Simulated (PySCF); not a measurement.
# C₄HFNPS: runs on many settings

Which settings matter for C₄HFNPS (`N#Cc1scpc1F`)?

Computed with PySCF 2.14.0, with density-fitted response routines of our own, on a single molecule in the gas phase. Atoms are numbered from 0 throughout.

### Step 1. The starting structure

9 atoms, charge 0, multiplicity 1; geometry from: GFN2-xTB.

Bonds of the start (Å): N0–C1 1.15, C1–C2 1.40, C2–S3 1.73, S3–C4 1.71, C4–P5 1.71, P5–C6 1.77, C6–F7 1.34, C6–C2 1.37, C4–H8 1.08.

### Step 2. NMR shieldings: PBE0/pcSseg-1

The job: settings as JSON, then the geometry in Å.

```
{"job": {"kind": "nmr", "xc": "PBE0", "basis": "pcSseg-1"}, "charge": 0, "multiplicity": 1}
N     -3.040683    -1.090814    -0.109710
C     -1.954182    -0.727345    -0.069605
C     -0.624591    -0.286136    -0.020522
S      0.658934    -1.433535     0.134480
C      1.897754    -0.256998     0.128451
P      1.510633     1.401284    -0.007638
C     -0.218552     1.024394    -0.085924
F     -1.117849     2.007949    -0.207883
H      2.902098    -0.632805     0.213171
```

Method: GIAO PBE0/pcSseg-1 NMR shielding, non-relativistic, gas phase.

The run is started by

```bash
$ OMP_NUM_THREADS=1 python probes_run.py task.json out
```

One launch serves the whole session: the jobs run in the order shown.

Log:

```text
coarse grid: 10360 points
cycle   1  E = -1046.3219903945  dE =  1.547e+00  |g| = 5.754e-01  |ddm| = 3.584e+00
cycle   2  E = -1046.0853045362  dE =  2.367e-01  |g| = 1.195e+00  |ddm| = 1.664e+00
cycle   3  E = -1046.3882930755  dE = -3.030e-01  |g| = 1.560e-01  |ddm| = 1.241e+00
cycle   4  E = -1046.3924482229  dE = -4.155e-03  |g| = 7.136e-02  |ddm| = 1.714e-01
cycle   5  E = -1046.3934094682  dE = -9.612e-04  |g| = 1.202e-02  |ddm| = 5.979e-02
cycle   6  E = -1046.3934309787  dE = -2.151e-05  |g| = 6.419e-03  |ddm| = 1.881e-02
cycle   7  E = -1046.3934412917  dE = -1.031e-05  |g| = 1.229e-03  |ddm| = 7.101e-03
cycle   8  E = -1046.3934416323  dE = -3.406e-07  |g| = 5.502e-04  |ddm| = 1.915e-03
final grid: 96472 points
cycle   9  E = -1046.4489895881  dE = -1.704e-05  |g| = 8.547e-03  |ddm| = 2.875e-02
cycle  10  E = -1046.4489693822  dE =  2.021e-05  |g| = 1.267e-02  |ddm| = 2.164e-02
cycle  11  E = -1046.4490071899  dE = -3.781e-05  |g| = 1.104e-03  |ddm| = 1.342e-02
cycle  12  E = -1046.4490074713  dE = -2.814e-07  |g| = 3.424e-04  |ddm| = 1.495e-03
cycle  13  E = -1046.4490074939  dE = -2.256e-08  |g| = 1.556e-04  |ddm| = 3.620e-04
cycle  14  E = -1046.4490074982  dE = -4.356e-09  |g| = 6.159e-05  |ddm| = 1.327e-04
cycle  15  E = -1046.4490074990  dE = -7.767e-10  |g| = 1.721e-05  |ddm| = 6.883e-05
converged SCF energy = -1046.4490074990

GIAO shielding tensors (ppm)
atom      isotropic    diamagn.    paramagn.     s11        s22        s33       span
  0 N      -73.317     339.727    -413.044   -248.530   -174.421    203.000    451.530
  1 C       72.598     255.865    -183.267    -39.274    -38.868    295.935    335.209
  2 C       72.403     265.269    -192.866     -1.202     78.027    140.384    141.586
  3 S      180.874    1055.719    -874.844     -2.431    218.275    326.779    329.210
  4 C       13.827     265.133    -251.306   -142.811     23.917    160.374    303.184
  5 P      130.053     965.542    -835.488   -168.178    141.236    417.102    585.280
  6 C      -17.670     249.909    -267.579   -108.011      2.209     52.792    160.804
  7 F      268.043     470.444    -202.401    134.335    226.439    443.354    309.019
  8 H       23.038      29.705      -6.667     21.707     22.401     25.004      3.297
```

Run time: 21 s. Hardware: 1 thread of Arm Neoverse V1, shared host; peak memory 0.71 GiB.

The references, computed at this level on geometries of the same kind, shield at (ppm): ¹H TMS 31.72, ¹³C TMS 186.9, ¹⁹F CFCl3 170.9, ¹⁵N NH3 267.7, ³¹P H3PO4 318.4, ³³S CS2 504. Their shielding less the atom's gives the shift. The references are single molecules in the gas phase, so shifts against H2O, NH3, PH3, H3PO4 or CFCl3 are not on the usual liquid scales and can be off by tens of ppm.

```tsv
atoms	environment	σ (ppm)	δ (ppm)	δ scaled to CDCl3
C6	aromatic carbon bearing fluorine	-17.7	204.6	197.8
C4	aromatic CH next to the ring sulfur	13.8	173.1	162.6
C2	substituted aromatic carbon next to the ring sulfur	72.4	114.5	105.4
C1	nitrile carbon	72.6	114.3	109.7
H8	hydrogen on an aromatic CH next to the ring sulfur	23.04	8.68	8.29
N0	nitrile nitrogen	-73.3	341.0	–
S3	aromatic ring sulfur	181	323	–
P5	phosphorus bonded to 2 C, in a 5-membered ring	130.1	188.3	–
F7	aryl fluorine	268.0	-97.1	–
```

The scaled column applies a straight-line fit of computed shieldings to shifts measured in CDCl3, with any fitted terms for Cl, Br or S neighbours; 19F shifts take a fit of their own (root-mean-square error 0.16 ppm for H, 1.9 ppm for C).

Charges from the same density, by scheme (e):

```tsv
atoms	Mulliken	IAO	Hirshfeld	ESP fit
N0	-0.22	-0.21	-0.20	-0.47
C1	0.22	0.14	0.06	0.55
C2	-0.46	-0.24	-0.05	-0.42
S3	0.42	0.45	0.18	0.19
C4	-0.55	-0.55	-0.12	-0.32
P5	0.49	0.37	0.10	-0.03
C6	0.15	0.09	0.03	0.39
F7	-0.24	-0.24	-0.06	-0.16
```

Mayer bond orders: N0–C1 3.01, C1–C2 1.04, C2–S3 1.12, S3–C4 1.18, C4–P5 1.44, P5–C6 1.15, C6–F7 0.99, C6–C2 1.42.

Ring of atoms C2, S3, C4, P5, C6: NICS(0) -12.8, NICS(1) -11.0, NICS(1)zz -22.9 ppm (means of both faces).

Orbitals, density, ELF and potential are computed afterwards from the orbital file.

Frontier orbitals at PBE0/pcSseg-1, with the share of their density that lies nearest to each atom:

```tsv
orbital	energy (eV)	lies on
HOMO	-7.94	P5 32 %; C4 23 %; C2 15 %
LUMO	-2.56	C4 27 %; S3 20 %; P5 20 %
```

ELF in a plane through or near 9 of the atoms.

Ten even steps from '0' (0.00) to '9' (1.00):
```
0000000000000000000000000000
0000000000000000000000000000
0000000000001100000000000000
0000000000145531000000000000
0000000000489873000000000000
0000000001687884002335542000
0000047611515263025568886100
0000699985834275365864998300
0000799992784884777353998300
0000279956351547491487886200
0000000268831587545664442000
0000000253137226400122110000
0000003636719382320000000000
0000027982236447586100000000
0000027999861147286200000000
0000004899840047762000000000
0000000366510014310000000000
0000000001000000000000000000
0000000000000000000000000000
0000000000000000000000000000
```
The map spans 11.4 Å across and 9.4 Å up, centred on the molecule. Atoms in the plane (x, y in Å): N0 (3.1, 0.9), C1 (2.0, 0.6), C2 (0.6, 0.2), S3 (-0.6, 1.5), C4 (-1.9, 0.4), P5 (-1.6, -1.3), C6 (0.2, -1.0), F7 (1.0, -2.1), H8 (-2.9, 0.8).

On the surface of density 0.002 e/bohr³ the electrostatic potential runs from -1.59 V near N0 to 1.82 V near H8.

### Step 3. Ultraviolet spectrum: PBE0/def2-SVPD

The job, as its differences from that of step 2:

```diff
@@ -1,2 +1,2 @@
-{"job": {"kind": "nmr", "xc": "PBE0", "basis": "pcSseg-1"}, "charge": 0, "multiplicity": 1}
+{"job": {"kind": "uv", "xc": "PBE0", "basis": "def2-SVPD", "nstates": 6, "ntriplets": 2}, "charge": 0, "multiplicity": 1}
 N     -3.040683    -1.090814    -0.109710
```

Level: TDDFT PBE0/def2-SVPD, vertical, gas phase, core orbitals frozen in the response.

Log:

```text
coarse grid: 10360 points
cycle   1  E = -1045.8943186778  dE =  1.490e+00  |g| = 5.375e-01  |ddm| = 5.857e+00
cycle   2  E = -1045.6703052561  dE =  2.240e-01  |g| = 1.138e+00  |ddm| = 2.243e+00
cycle   3  E = -1045.9563278179  dE = -2.860e-01  |g| = 1.423e-01  |ddm| = 1.764e+00
cycle   4  E = -1045.9599503197  dE = -3.623e-03  |g| = 6.537e-02  |ddm| = 2.609e-01
cycle   5  E = -1045.9608022770  dE = -8.520e-04  |g| = 1.125e-02  |ddm| = 9.058e-02
cycle   6  E = -1045.9608211528  dE = -1.888e-05  |g| = 6.282e-03  |ddm| = 3.622e-02
cycle   7  E = -1045.9608315746  dE = -1.042e-05  |g| = 1.245e-03  |ddm| = 1.041e-02
cycle   8  E = -1045.9608319502  dE = -3.757e-07  |g| = 5.285e-04  |ddm| = 3.139e-03
final grid: 96472 points
cycle   9  E = -1046.0736652670  dE = -1.234e-05  |g| = 8.740e-03  |ddm| = 9.282e-02
cycle  10  E = -1046.0736418253  dE =  2.344e-05  |g| = 1.306e-02  |ddm| = 3.519e-02
cycle  11  E = -1046.0736847577  dE = -4.293e-05  |g| = 1.160e-03  |ddm| = 2.282e-02
cycle  12  E = -1046.0736851058  dE = -3.482e-07  |g| = 3.259e-04  |ddm| = 3.250e-03
cycle  13  E = -1046.0736851287  dE = -2.292e-08  |g| = 1.297e-04  |ddm| = 6.008e-04
cycle  14  E = -1046.0736851317  dE = -2.933e-09  |g| = 6.032e-05  |ddm| = 1.976e-04
cycle  15  E = -1046.0736851324  dE = -7.778e-10  |g| = 1.754e-05  |ddm| = 1.288e-04
converged SCF energy = -1046.0736851324

Static polarisability (au): isotropic 92.950, principal 55.772 94.736 128.343

Singlet excitations
state   eV       nm        f      main configurations
  1   4.6719    265.4   0.06180   H-1->L 0.48, H->L 0.35, H->L+1 0.11
  2   4.8210    257.2   0.10454   H->L 0.58, H-1->L 0.37
  3   5.2081    238.1   0.00223   H-2->L 0.98
  4   5.4560    227.2   0.00000   H->L+2 0.96
  5   5.6098    221.0   0.00095   H-1->L+2 0.96
  6   5.8682    211.3   0.22142   H->L+1 0.64, H-1->L+1 0.25

Triplet excitations (Tamm-Dancoff, eV): 3.0134 3.5097
```

Run time: 28 s. Hardware: 1 thread of Arm Neoverse V1, shared host; peak memory 0.74 GiB.

Frontier orbitals and where they lie:

```tsv
orbital	eV	atoms
HOMO−3	-10.17	N0 38 %, C1 29 %, S3 11 %
HOMO−2	-9.14	P5 61 %, C6 11 %, S3 10 %
HOMO−1	-8.13	C6 23 %, S3 21 %, C2 16 %
HOMO	-7.90	P5 28 %, C4 25 %, S3 15 %
LUMO	-2.57	C4 27 %, S3 21 %, P5 19 %
LUMO+1	-1.37	P5 30 %, C6 24 %, C2 10 %
LUMO+2	-1.03	S3 40 %, P5 15 %, C2 11 %
```

With each of the 6 states as a Gaussian band of 0.4 eV half-width at 1/e, the curve within the window shown has maxima at 260 nm (ε 6,600), 211 nm (ε 9,000) L/(mol cm). Beyond the last state computed it falls off for lack of states. The curve at chosen wavelengths:

(nm, ε (L/mol/cm)): (201, 5114), (205, 7341), (209, 8765), (213, 8886), (217, 7805), (222, 5626), (226, 3994), (230, 2912), (234, 2519), (238, 2760), (242, 3467), (246, 4415), (250, 5365), (255, 6245), (259, 6542), (263, 6438), (267, 5979), (271, 5267), (275, 4420), (279, 3549), (283, 2738), (288, 1880), (292, 1341), (296, 929), (300, 626), (304, 412)

Leading natural transition orbitals of singlet state 6: the hole lies on S3 36 %; P5 35 %; C6 12 %; the particle on P5 37 %; C6 25 %; C1, C2, C4 about 7 % each.

Leading natural transition orbitals of singlet state 1: the hole lies on P5 33 %; S3 33 %; C6 20 %; the particle on C4 24 %; S3 19 %; P5 14 %.

Further results of this job:

```tsv
property	computed
dipole moment (D)	4.53
polarisability (Å³)	13.77
HOMO–LUMO gap (eV)	5.33
−ε(HOMO) (eV)	7.90
```

### Step 4. Shielding tensors: OPBE/3-21G

The job, as its differences from that of step 3:

```diff
@@ -1,2 +1,2 @@
-{"job": {"kind": "uv", "xc": "PBE0", "basis": "def2-SVPD", "nstates": 6, "ntriplets": 2}, "charge": 0, "multiplicity": 1}
+{"job": {"kind": "nmr", "xc": "OPBE", "basis": "3-21G", "pop": true, "scf": {"guess": "vsap", "conv": 1e-07}}, "charge": 0, "multiplicity": 1}
 N     -3.040683    -1.090814    -0.109710
```

Method: GIAO OPBE/3-21G NMR shielding, non-relativistic, gas phase.

Log:

```text
final grid: 96472 points
cycle   1  E = -1038.2515159041  dE =  2.274e+00  |g| = 3.097e+00  |ddm| = 6.989e+00
cycle   2  E = -1021.0770297239  dE =  1.717e+01  |g| = 7.137e+00  |ddm| = 2.131e+01
cycle   3  E = -1040.6987119005  dE = -1.962e+01  |g| = 1.787e+00  |ddm| = 1.881e+01
cycle   4  E = -1040.6977186063  dE =  9.933e-04  |g| = 1.650e+00  |ddm| = 4.208e+00
cycle   5  E = -1041.4427844983  dE = -7.451e-01  |g| = 3.928e-01  |ddm| = 2.580e+00
cycle   6  E = -1041.4487113050  dE = -5.927e-03  |g| = 3.616e-01  |ddm| = 9.474e-01
cycle   7  E = -1041.4861865246  dE = -3.748e-02  |g| = 5.974e-02  |ddm| = 4.503e-01
cycle   8  E = -1041.4869199416  dE = -7.334e-04  |g| = 2.677e-02  |ddm| = 7.186e-02
cycle   9  E = -1041.4870020554  dE = -8.211e-05  |g| = 1.987e-02  |ddm| = 5.969e-02
cycle  10  E = -1041.4871168732  dE = -1.148e-04  |g| = 3.969e-03  |ddm| = 2.979e-02
cycle  11  E = -1041.4871200419  dE = -3.169e-06  |g| = 2.358e-03  |ddm| = 8.370e-03
cycle  12  E = -1041.4871216022  dE = -1.560e-06  |g| = 4.061e-04  |ddm| = 3.514e-03
cycle  13  E = -1041.4871215629  dE =  3.931e-08  |g| = 5.249e-04  |ddm| = 1.218e-03
cycle  14  E = -1041.4871216459  dE = -8.295e-08  |g| = 3.801e-05  |ddm| = 7.399e-04
converged SCF energy = -1041.4871216459

GIAO shielding tensors (ppm)
atom      isotropic    diamagn.    paramagn.     s11        s22        s33       span
  0 N       -0.516     345.311    -345.827   -147.251    -83.628    229.331    376.582
  1 C      110.368     247.011    -136.643     22.684     24.023    284.398    261.713
  2 C      114.203     263.968    -149.766     63.706    117.454    161.449     97.743
  3 S      319.703    1051.801    -732.098    169.925    358.500    430.686    260.761
  4 C       73.156     270.854    -197.698    -40.938     75.969    184.438    225.376
  5 P      296.714     963.719    -667.005     52.754    287.827    549.560    496.807
  6 C       39.400     251.377    -211.976    -13.222     50.597     80.827     94.049
  7 F      260.428     465.635    -205.207    134.339    191.405    455.541    321.202
  8 H       24.924      31.313      -6.388     22.700     25.341     26.731      4.031
```

It took 11 s on 1 thread of Arm Neoverse V1, shared host.

This run: δ C6 169.9, C4 136.1, C1 98.9, C2 95.1, H8 8.31 ppm.

### Step 5. J couplings: OLYP/pcSseg-0

The job, as its differences from that of step 4:

```diff
@@ -1,2 +1,2 @@
-{"job": {"kind": "nmr", "xc": "OPBE", "basis": "3-21G", "pop": true, "scf": {"guess": "vsap", "conv": 1e-07}}, "charge": 0, "multiplicity": 1}
+{"job": {"kind": "j", "xc": "OLYP", "basis": "pcSseg-0"}, "charge": 0, "multiplicity": 1}
 N     -3.040683    -1.090814    -0.109710
```

Level: OLYP/pcSseg-0 indirect spin-spin coupling, non-relativistic, gas phase.

Log:

```text
coarse grid: 10360 points
cycle   1  E = -1045.3592027458  dE =  1.319e+00  |g| = 5.491e-01  |ddm| = 4.598e+00
cycle   2  E = -1044.9095690161  dE =  4.496e-01  |g| = 1.506e+00  |ddm| = 2.932e+00
cycle   3  E = -1045.4171068494  dE = -5.075e-01  |g| = 2.294e-01  |ddm| = 1.926e+00
cycle   4  E = -1045.4276668305  dE = -1.056e-02  |g| = 6.761e-02  |ddm| = 2.783e-01
cycle   5  E = -1045.4285399727  dE = -8.731e-04  |g| = 1.979e-02  |ddm| = 1.026e-01
cycle   6  E = -1045.4286313331  dE = -9.136e-05  |g| = 5.348e-03  |ddm| = 3.665e-02
cycle   7  E = -1045.4286384248  dE = -7.092e-06  |g| = 2.396e-03  |ddm| = 1.532e-02
final grid: 96472 points
cycle   8  E = -1045.4757606428  dE = -4.526e-06  |g| = 1.666e-02  |ddm| = 5.475e-02
cycle   9  E = -1045.4754830755  dE =  2.776e-04  |g| = 3.602e-02  |ddm| = 7.687e-02
cycle  10  E = -1045.4758083180  dE = -3.252e-04  |g| = 6.495e-03  |ddm| = 6.224e-02
cycle  11  E = -1045.4758215857  dE = -1.327e-05  |g| = 9.938e-04  |ddm| = 9.399e-03
cycle  12  E = -1045.4758217560  dE = -1.703e-07  |g| = 6.062e-04  |ddm| = 1.769e-03
cycle  13  E = -1045.4758218457  dE = -8.974e-08  |g| = 1.222e-04  |ddm| = 8.728e-04
cycle  14  E = -1045.4758218479  dE = -2.227e-09  |g| = 7.494e-05  |ddm| = 2.335e-04
cycle  15  E = -1045.4758218496  dE = -1.616e-09  |g| = 1.523e-05  |ddm| = 1.120e-04
cycle  16  E = -1045.4758218496  dE = -8.163e-11  |g| = 4.293e-06  |ddm| = 3.601e-05
converged SCF energy = -1045.4758218496

Indirect spin-spin couplings (Hz)
  i      j    bonds     total        FC       PSO       DSO        SD
  0 N    1 C    1    -37.073   -33.900     1.643    -0.041    -4.773
  0 N    2 C    2      9.960     9.119     0.403     0.047     0.391
  0 N    3 S    3     -0.435    -0.915     0.435     0.007     0.039
  0 N    4 C    4     -1.578    -0.865    -0.285     0.032    -0.460
  0 N    5 P    4      0.946     1.073    -0.492     0.046     0.320
  0 N    6 C    3     -2.411    -2.619     0.587     0.024    -0.404
  0 N    7 F    4     -7.343    -2.925    -1.608     0.042    -2.852
  1 C    2 C    1    174.423   176.076    -2.409     0.363     0.392
  1 C    3 S    2     12.089    12.067     0.029     0.010    -0.017
  1 C    4 C    3      7.715     7.898    -0.005    -0.060    -0.118
  1 C    5 P    3     -0.837    -1.411     0.261    -0.082     0.395
  1 C    6 C    2     -7.868    -7.848     0.125     0.060    -0.205
  1 C    7 F    3     -6.595    -4.602    -1.256     0.188    -0.924
  1 C    8 H    4      1.465     1.696     0.097    -0.345     0.018
  2 C    3 S    1    -24.538   -20.443    -4.546     0.066     0.384
  2 C    4 C    2      9.926     9.573    -1.056     0.067     1.342
  2 C    5 P    2    -30.915   -27.513    -1.711     0.032    -1.722
  2 C    6 C    1    155.166   159.763    -6.668     0.414     1.658
  2 C    7 F    2     47.732    58.433   -19.096     0.078     8.316
  2 C    8 H    3      5.343     5.840    -0.056    -0.443     0.002
  3 S    4 C    1    -35.320   -28.051    -7.445     0.055     0.120
  3 S    5 P    2     -6.486     2.871   -12.196    -0.011     2.850
  3 S    6 C    2      4.116     2.338     0.888     0.014     0.877
  3 S    7 F    3    -18.656    -7.027   -13.128    -0.086     1.585
  3 S    8 H    2     11.190    12.734    -1.328    -0.049    -0.168
  4 C    5 P    1   -107.450   -73.072   -41.508     0.271     6.859
  4 C    6 C    2      1.814     1.943     0.052     0.101    -0.281
  4 C    7 F    3     12.986    17.766    -2.460    -0.303    -2.018
  4 C    8 H    1    208.082   206.650     0.142     1.106     0.184
  5 P    6 C    1   -102.450   -77.707   -27.737     0.353     2.641
  5 P    7 F    2    197.578   269.497   -82.421    -0.083    10.585
  5 P    8 H    2     31.048    39.210    -7.049    -0.401    -0.711
  6 C    7 F    1   -575.593  -549.592   -25.736     1.239    -1.504
  6 C    8 H    3     14.304    14.702     0.008    -0.381    -0.026
  7 F    8 H    4      3.301     5.433    -0.739    -1.575     0.182
```

It took 15 s on 1 thread of Arm Neoverse V1, shared host.

This basis has no tight s functions, so the Fermi-contact terms are rough.

A choice of the couplings up to four bonds, sorted by the number of bonds; isotopes 13C, 19F, 1H, 15N, 31P, 33S:

```tsv
pair	bonds	J (Hz)	Fermi contact (Hz)	dihedral (°)
C6–F7	1	-575.6	-549.6	–
C4–H8	1	208.1	206.7	–
C1–C2	1	174.4	176.1	–
C2–C6	1	155.2	159.8	–
C4–P5	1	-107.5	-73.1	–
P5–C6	1	-102.5	-77.7	–
N0–C1	1	-37.1	-33.9	–
S3–C4	1	-35.3	-28.1	–
C2–S3	1	-24.5	-20.4	–
P5–F7	2	197.6	269.5	–
C2–F7	2	47.7	58.4	–
P5–H8	2	31.0	39.2	–
C2–P5	2	-30.9	-27.5	–
C1–S3	2	12.1	12.1	–
S3–H8	2	11.2	12.7	–
N0–C2	2	10.0	9.1	–
C2–C4	2	9.9	9.6	–
C1–C6	2	-7.9	-7.8	–
S3–F7	3	-18.7	-7.0	180
C6–H8	3	14.3	14.7	180
C4–F7	3	13.0	17.8	-180
C1–C4	3	7.7	7.9	-180
C1–F7	3	-6.6	-4.6	0
C2–H8	3	5.3	5.8	-180
N0–C6	3	-2.4	-2.6	–
N0–F7	4	-7.3	-2.9	–
F7–H8	4	3.3	5.4	–
N0–C4	4	-1.6	-0.9	–
C1–H8	4	1.5	1.7	–
```

Quadrupole couplings from the field gradients of the same density:

```tsv
atom	isotope	eQq/h (MHz)	η
S3	33S	-27.3	0.73
N0	14N	-4.322	0.23
```

Shifts (PBE0/pcSseg-1, scaled to CDCl3) and these couplings together give the proton spectrum at 400 MHz below.

¹H NMR δ 8.29 (dd, J = 31.0, 3.3 Hz, 1H).

(Continued in part 2 of 2.)
